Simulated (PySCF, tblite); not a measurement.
# C4H11GeNS: geometry, infrared bands and NMR shifts

What infrared bands and NMR shifts should C4H11GeNS (`CC(=S)NC[CH2][GeH3]`) show?

Computed with tblite 0.8.0 and PySCF 2.14.0, with density-fitted response routines of our own, on a single molecule in the gas phase. Atoms count from 0, in the outputs and in this text.

### Step 1. The starting structure

18 atoms, charge 0, multiplicity 1; geometry from: force field or distance geometry start.

Bonds of the start (Å): C0–C1 1.47, C1–S2 1.63, C1–N3 1.42, N3–C4 1.46, C4–C5 1.52, C5–Ge6 1.95, C0–H7 1.14, C0–H8 1.11, C0–H9 1.12, N3–H10 1.04, C4–H11 1.11, C4–H12 1.10, C5–H13 1.11, C5–H14 1.11, Ge6–H15 1.56, Ge6–H16 1.55, Ge6–H17 1.54.

### Step 2. Relaxing the molecule with GFN2-xTB

The job: settings as JSON, then the geometry in Å.

```
{"job": {"kind": "relax", "xc": "GFN2-xTB", "basis": "xTB"}, "charge": 0, "multiplicity": 1}
C     -2.579300     1.445900    -0.280000
C     -1.891400     0.191300     0.056600
S     -2.536000    -0.914300     1.069100
N     -0.603200    -0.038000    -0.503600
C      0.173200    -1.242600    -0.221400
C      1.519500    -1.203100    -0.920000
Ge     2.592200     0.319400    -0.343200
H     -2.589800     2.126700     0.633300
H     -2.087300     1.973200    -1.124000
H     -3.651100     1.226700    -0.530900
H     -0.206800     0.692300    -1.133400
H     -0.386300    -2.072800    -0.709900
H      0.230600    -1.463100     0.856100
H      2.047300    -2.162600    -0.747800
H      1.328900    -1.079300    -2.001700
H      3.676700    -0.136100     0.678100
H      1.718700     1.431500     0.294000
H      3.235500     0.911300    -1.612400
```

Run with:

```console
$ OMP_NUM_THREADS=1 python probes_run.py task.json out
```

The driver reads the jobs from task.json and runs them one after another.

What it wrote:

```text
step      E/eV     max force
  0    -605.08251    3.131
  1    -605.31858    0.784
  2    -605.38866    0.639
  3    -605.44440    0.464
  4    -605.46084    0.352
  5    -605.47445    0.219
  6    -605.48261    0.259
  7    -605.48918    0.222
  8    -605.49375    0.158
  9    -605.49746    0.132
 10    -605.49985    0.103
 11    -605.50148    0.110
 12    -605.50276    0.095
 13    -605.50388    0.091
 14    -605.50467    0.065
 15    -605.50517    0.060
 16    -605.50560    0.051
 17    -605.50612    0.066
 18    -605.50671    0.062
 19    -605.50731    0.068
 20    -605.50786    0.059
 21    -605.50837    0.053
 22    -605.50887    0.058
 23    -605.50933    0.051
 24    -605.50977    0.044
 25    -605.51021    0.050
 26    -605.51065    0.049
 27    -605.51102    0.047
 28    -605.51129    0.033
 29    -605.51152    0.032
 30    -605.51175    0.037
 31    -605.51198    0.032
 32    -605.51217    0.028
 33    -605.51232    0.029
 34    -605.51248    0.032
 35    -605.51268    0.041
 36    -605.51288    0.042
 37    -605.51303    0.033
 38    -605.51314    0.025
 39    -605.51327    0.036
 40    -605.51343    0.048
 41    -605.51361    0.041
 42    -605.51377    0.028
 43    -605.51390    0.022
 44    -605.51402    0.038
 45    -605.51417    0.049
 46    -605.51435    0.042
 47    -605.51456    0.037
 48    -605.51477    0.041
 49    -605.51499    0.045
 50    -605.51525    0.058
 51    -605.51558    0.054
 52    -605.51596    0.048
 53    -605.51634    0.041
 54    -605.51669    0.043
 55    -605.51706    0.048
 56    -605.51758    0.061
 57    -605.51825    0.073
 58    -605.51893    0.063
 59    -605.51949    0.059
 60    -605.52002    0.058
 61    -605.52064    0.066
 62    -605.52142    0.079
 63    -605.52176    0.081
 64    -605.52265    0.069
 65    -605.52305    0.064
 66    -605.52395    0.068
 67    -605.52460    0.082
 68    -605.52602    0.079
 69    -605.52697    0.097
 70    -605.52764    0.065
 71    -605.52781    0.136
 72    -605.52884    0.063
 73    -605.52990    0.073
 74    -605.53142    0.083
 75    -605.53280    0.065
 76    -605.53374    0.069
 77    -605.53467    0.060
 78    -605.53558    0.088
 79    -605.53659    0.059
 80    -605.53766    0.075
 81    -605.53876    0.067
 82    -605.53947    0.055
 83    -605.54005    0.043
 84    -605.54042    0.057
 85    -605.54079    0.061
 86    -605.54113    0.040
 87    -605.54149    0.036
 88    -605.54182    0.047
 89    -605.54219    0.056
 90    -605.54249    0.040
 91    -605.54271    0.035
 92    -605.54287    0.037
 93    -605.54307    0.058
 94    -605.54335    0.065
 95    -605.54372    0.060
 96    -605.54417    0.067
 97    -605.54467    0.065
 98    -605.54524    0.082
 99    -605.54572    0.100
100    -605.54684    0.072
101    -605.54839    0.069
102    -605.54943    0.084
103    -605.55016    0.073
104    -605.55118    0.072
105    -605.55279    0.112
106    -605.55445    0.118
107    -605.55581    0.105
108    -605.55596    0.146
109    -605.55794    0.083
110    -605.55892    0.076
111    -605.56039    0.072
112    -605.56127    0.065
113    -605.56230    0.070
114    -605.56321    0.075
115    -605.56422    0.074
116    -605.56492    0.078
117    -605.56597    0.069
118    -605.56690    0.085
119    -605.56758    0.074
120    -605.56835    0.074
121    -605.56962    0.059
122    -605.57051    0.070
123    -605.57125    0.054
124    -605.57195    0.061
125    -605.57268    0.073
126    -605.57342    0.078
127    -605.57392    0.041
128    -605.57419    0.031
129    -605.57435    0.024
130    -605.57447    0.023
131    -605.57457    0.019
132    -605.57464    0.015
133    -605.57469    0.015
134    -605.57473    0.018
135    -605.57478    0.020
136    -605.57484    0.019
137    -605.57491    0.018
138    -605.57497    0.018
139    -605.57503    0.017
140    -605.57510    0.017
141    -605.57518    0.018
142    -605.57528    0.021
143    -605.57543    0.034
144    -605.57561    0.039
145    -605.57579    0.031
146    -605.57593    0.026
147    -605.57603    0.030
148    -605.57614    0.036
149    -605.57629    0.047
150    -605.57648    0.051
151    -605.57674    0.051
152    -605.57709    0.046
153    -605.57738    0.044
154    -605.57775    0.048
155    -605.57818    0.039
156    -605.57846    0.081
157    -605.57877    0.029
158    -605.57887    0.035
159    -605.57897    0.023
160    -605.57908    0.021
161    -605.57921    0.021
162    -605.57932    0.019
163    -605.57942    0.027
164    -605.57950    0.024
165    -605.57957    0.048
166    -605.57965    0.024
167    -605.57977    0.019
168    -605.57985    0.022
169    -605.57995    0.030
170    -605.58009    0.031
171    -605.58024    0.034
172    -605.58040    0.026
173    -605.58057    0.029
174    -605.58072    0.029
175    -605.58088    0.033
176    -605.58105    0.034
177    -605.58126    0.036
178    -605.58153    0.035
179    -605.58196    0.041
180    -605.58273    0.064
181    -605.58374    0.122
182    -605.58464    0.167
183    -605.58620    0.319
184    -605.58492    0.161
185    -605.58949    0.112
186    -605.59139    0.168
187    -605.59350    0.279
188    -605.59805    0.381
189    -605.59888    0.194
190    -605.59755    0.290
191    -605.60247    0.632
192    -605.60498    0.111
193    -605.60797    0.133
194    -605.60809    0.393
195    -605.61148    0.177
196    -605.61373    0.118
197    -605.61802    0.123
198    -605.61810    0.217
199    -605.62080    0.092
200    -605.62212    0.121
201    -605.62397    0.078
202    -605.62470    0.113
203    -605.62556    0.099
204    -605.62650    0.065
205    -605.62728    0.055
206    -605.62793    0.064
207    -605.62839    0.069
208    -605.62875    0.069
209    -605.62900    0.048
210    -605.62918    0.025
211    -605.62926    0.024
212    -605.62934    0.020
213    -605.62943    0.016
214    -605.62952    0.015
215    -605.62957    0.010
```

Step by step: (not every step is listed)

```tsv
step	energy from step 0 (eV)	largest force (eV/Å)
0	0.0000	3.1306
1	-0.2361	0.7844
2	-0.3062	0.6387
3	-0.3619	0.4643
4	-0.3783	0.3518
5	-0.3919	0.2194
6	-0.4001	0.2591
7	-0.4067	0.2223
8	-0.4112	0.1576
28	-0.4288	0.0334
48	-0.4323	0.0412
68	-0.4435	0.0789
88	-0.4593	0.0469
108	-0.4735	0.1456
128	-0.4917	0.0314
148	-0.4936	0.0360
168	-0.4973	0.0224
188	-0.5155	0.3814
208	-0.5462	0.0686
210	-0.5467	0.0254
211	-0.5468	0.0242
212	-0.5468	0.0198
213	-0.5469	0.0160
214	-0.5470	0.0153
215	-0.5471	0.0099
```

Distances of close pairs at the start and the end, largest changes first:

```tsv
bond	before (Å)	after (Å)	change (Å)
C1–N3	1.423	1.339	-0.085
Ge6–H15	1.558	1.484	-0.074
Ge6–H16	1.551	1.493	-0.058
C0–H7	1.139	1.086	-0.053
Ge6–H17	1.541	1.502	-0.039
C5–Ge6	1.950	1.983	+0.033
N3–H10	1.043	1.010	-0.033
C0–H9	1.122	1.091	-0.032
```

The final coordinates are the input of the step that follows.

### Step 3. Harmonic vibrations with GFN2-xTB

The job: settings as JSON, then the geometry in Å.

```
{"job": {"kind": "ir", "xc": "GFN2-xTB", "basis": "xTB"}, "charge": 0, "multiplicity": 1}
C     -2.278502     1.467385    -0.138767
C     -1.289407     0.395162     0.195181
S     -0.718425     0.203938     1.723766
N     -0.935173    -0.411960    -0.812345
C      0.008194    -1.494930    -0.683571
C      1.418317    -1.074612    -1.083506
Ge     2.186542     0.396065     0.002579
H     -2.296873     2.208681     0.654379
H     -2.030163     1.952736    -1.082300
H     -3.276112     1.034791    -0.225709
H     -1.271972    -0.200421    -1.740643
H     -0.337124    -2.326251    -1.307714
H     -0.002947    -1.809276     0.363191
H      2.074058    -1.942362    -0.998403
H      1.423283    -0.774169    -2.134658
H      2.365924     0.033814     1.430587
H      1.408809     1.663529    -0.127785
H      3.542812     0.684198    -0.575459
```

What it wrote:

```text
mode    cm-1     km/mol
  1      24.9      0.88
  2      45.2      7.80
  3      67.4      6.66
  4     112.6      3.36
  5     160.3      1.69
  6     237.6      0.51
  7     286.7      4.28
  8     330.2      3.98
  9     399.5      4.02
 10     446.5     61.88
 11     454.2     46.76
 12     473.6     16.06
 13     508.1     38.17
 14     522.7      9.06
 15     585.7     68.56
 16     738.9      8.41
 17     771.9    266.27
 18     782.7    125.23
 19     845.2    109.07
 20     888.3     91.76
 21     937.7      9.87
 22     980.4      8.92
 23     997.9     17.23
 24    1021.7      0.59
 25    1098.7     23.97
 26    1141.2     11.95
 27    1177.4      9.91
 28    1218.4     43.62
 29    1276.8      6.23
 30    1307.9     44.99
 31    1352.5     58.93
 32    1387.1     20.29
 33    1440.7     33.39
 34    1455.1     58.17
 35    1455.5      2.93
 36    1467.1     24.90
 37    1478.1    169.05
 38    1982.0    271.27
 39    2063.0    487.03
 40    2136.6    326.06
 41    2928.9     56.49
 42    2940.5     31.90
 43    2966.5     16.72
 44    2971.2     32.18
 45    2992.0      9.86
 46    3003.7     17.64
 47    3066.7      5.77
 48    3413.1      6.82
```

The strongest bands and the atoms that carry them (share of the mass-weighted mode):

```tsv
cm⁻¹	km/mol	atoms
772	266.3	H16 35 %, H15 29 %, H17 27 %
783	125.2	C5 25 %, H13 23 %, H14 13 %, H15 10 %
845	109.1	H15 44 %, H16 32 %, H17 20 %
888	91.8	H17 46 %, H16 37 %, H15 13 %
1478	169.1	N3 29 %, C1 28 %, H9 11 %, H7 10 %
1982	271.3	H17 75 %, H16 17 %
2063	487.0	H16 72 %, H17 22 %
2137	326.1	H15 87 %, H16 10 %
```

### Step 4. Nuclear shieldings: PBE0/pcSseg-1

Same as in step 3 but for these lines:

```diff
@@ -1,2 +1,2 @@
-{"job": {"kind": "ir", "xc": "GFN2-xTB", "basis": "xTB"}, "charge": 0, "multiplicity": 1}
+{"job": {"kind": "nmr", "xc": "PBE0", "basis": "pcSseg-1"}, "charge": 0, "multiplicity": 1}
 C     -2.278502     1.467385    -0.138767
```

With the program's defaults for keys left out, this is: GIAO PBE0/pcSseg-1 NMR shielding, non-relativistic, gas phase.

What it wrote:

```text
coarse grid: 66768 points
cycle   1  E = -2687.9665445293  dE =  1.243e-01  |g| = 9.307e-01  |ddm| = 3.894e+00
cycle   2  E = -2687.8606560994  dE =  1.059e-01  |g| = 1.087e+00  |ddm| = 1.685e+00
cycle   3  E = -2688.0393230978  dE = -1.787e-01  |g| = 3.048e-01  |ddm| = 1.343e+00
cycle   4  E = -2688.0627986873  dE = -2.348e-02  |g| = 7.487e-02  |ddm| = 4.161e-01
cycle   5  E = -2688.0639110782  dE = -1.112e-03  |g| = 1.589e-02  |ddm| = 9.096e-02
cycle   6  E = -2688.0639700820  dE = -5.900e-05  |g| = 6.230e-03  |ddm| = 2.164e-02
cycle   7  E = -2688.0639786296  dE = -8.548e-06  |g| = 1.418e-03  |ddm| = 6.077e-03
final grid: 139704 points
cycle   8  E = -2688.0640230132  dE =  4.659e-07  |g| = 2.065e-03  |ddm| = 4.513e-03
cycle   9  E = -2688.0640212218  dE =  1.791e-06  |g| = 3.351e-03  |ddm| = 6.042e-03
cycle  10  E = -2688.0640240032  dE = -2.781e-06  |g| = 4.373e-04  |ddm| = 4.015e-03
cycle  11  E = -2688.0640240467  dE = -4.349e-08  |g| = 5.957e-05  |ddm| = 4.462e-04
cycle  12  E = -2688.0640240476  dE = -9.140e-10  |g| = 1.252e-05  |ddm| = 8.035e-05
converged SCF energy = -2688.0640240476

GIAO shielding tensors (ppm)
atom      isotropic    diamagn.    paramagn.     s11        s22        s33       span
  0 C      152.820     247.907     -95.088    121.214    145.530    191.715     70.501
  1 C      -21.915     257.515    -279.430   -170.818    -20.079    125.152    295.970
  2 S      181.936    1059.850    -877.914   -273.663    130.981    688.490    962.154
  3 N       91.811     329.842    -238.032    -38.554    154.489    159.498    198.053
  4 C      142.200     245.550    -103.350    114.751    148.881    162.968     48.217
  5 C      168.184     250.676     -82.492    150.430    164.391    189.732     39.302
  6 Ge    1567.290    2755.282   -1187.993   1509.422   1544.483   1647.964    138.541
  7 H       28.840      28.907      -0.067     24.176     29.214     33.130      8.954
  8 H       29.600      29.944      -0.344     25.618     28.573     34.609      8.991
  9 H       28.995      27.533       1.462     25.438     26.856     34.690      9.251
 10 H       25.267      35.557     -10.291     20.007     27.244     28.550      8.543
 11 H       28.434      29.520      -1.086     22.147     27.502     35.651     13.504
 12 H       26.499      30.551      -4.052     22.499     26.806     30.193      7.694
 13 H       30.446      29.814       0.632     24.829     28.258     38.250     13.421
 14 H       30.679      31.203      -0.524     25.701     29.129     37.207     11.507
 15 H       27.648      29.403      -1.754     19.823     24.530     38.592     18.769
 16 H       28.167      30.354      -2.187     20.603     26.176     37.723     17.120
 17 H       28.276      28.977      -0.701     21.146     22.282     41.400     20.254
```

It took 71 s on 1 thread of Arm Neoverse N1, shared host; peak memory 0.86 GiB.

Shifts follow as δ = σ(reference) − σ, with reference shieldings (ppm) from runs at the same level and on the same kind of geometry: 1H TMS 31.72, 13C TMS 186.9, 15N NH3 267.7, 33S CS2 504, 73Ge GeMe4 1331. The references are single molecules in the gas phase, so shifts against H2O, NH3, PH3, H3PO4 or CFCl3 are not on the usual liquid scales and can be off by tens of ppm. Atoms listed in one row are averaged.

```tsv
atoms	environment	σ (ppm)	δ (ppm)
C1	thiocarbonyl carbon	-21.9	208.8
C4	sp3 CH2 bonded to N	142.2	44.7
C0	methyl carbon	152.8	34.1
C5	sp3 CH2 bonded to Ge	168.2	18.7
H10	hydrogen on a thioamide-type nitrogen	25.27	6.45
H11, H12	hydrogen on an sp3 CH2 bonded to N	27.47	4.25
H15, H16, H17	hydrogen on a germanium bonded to C	28.03	3.69
H7, H8, H9	hydrogen on a methyl carbon	29.14	2.57
H13, H14	hydrogen on an sp3 CH2 bonded to Ge	30.56	1.15
S2	thione sulfur	182	322
N3	thioamide-type nitrogen	91.8	175.9
Ge6	germanium bonded to C, 3 H	1567	-236
```

The run also stored atomic charges by several schemes (e):

```tsv
atoms	Mulliken	IAO	Hirshfeld	ESP fit
C0	-0.19	-0.44	-0.12	-0.49
C1	-0.10	0.06	0.09	0.21
S2	-0.20	-0.25	-0.19	-0.33
N3	-0.41	-0.27	-0.07	-0.33
C4	0.01	-0.15	-0.02	0.11
C5	-0.49	-0.50	-0.15	-0.17
Ge6	0.22	0.47	0.27	0.18
```

Mayer bond orders: C0–C1 1.00, C1–S2 1.65, C1–N3 1.26, N3–C4 0.91, C4–C5 1.03, C5–Ge6 0.91.

### Step 5. Summary of results

| quantity | value |
| --- | --- |
| strongest single infrared mode (GFN2-xTB) | 2063 cm⁻¹, 487 km/mol |
| zero-point energy (GFN2-xTB) | 86.3 kcal/mol |
| 13C shifts against TMS (PBE0/pcSseg-1) | 208.8, 44.7, 34.1, 18.7 ppm |
| 1H shifts against TMS (PBE0/pcSseg-1, means over atoms taken as alike) | 6.45, 4.25, 3.69, 2.57, 1.15 ppm |
| 33S shifts against CS2 (PBE0/pcSseg-1) | 322 ppm |
| 15N shifts against NH3 (PBE0/pcSseg-1) | 175.9 ppm |
| 73Ge shifts against GeMe4 (PBE0/pcSseg-1) | -236 ppm |

In words: Relaxing lowered the energy by 0.547 eV in 215 steps; the close pair that moved most is C1–N3, from 1.423 to 1.339 Å. All 48 modes are real, so the xTB geometry is a minimum. The strongest single mode, at 2063 cm⁻¹, moves mainly H16. Unscaled tight-binding wavenumbers are off by several per cent, some by more. Its intensities can rank the bands wrongly. C1 (thiocarbonyl carbon) lies farthest downfield among carbon, at 208.8 ppm; low-lying n→π* states of the double bond to the heteroatom give a large paramagnetic term (-279 ppm). At PBE0/pcSseg-1: Shielding is most anisotropic at S2 (span 962 ppm, paramagnetic term -878 ppm). Spin-orbit coupling is left out, which matters for shieldings and couplings at and beside the heavy atoms.
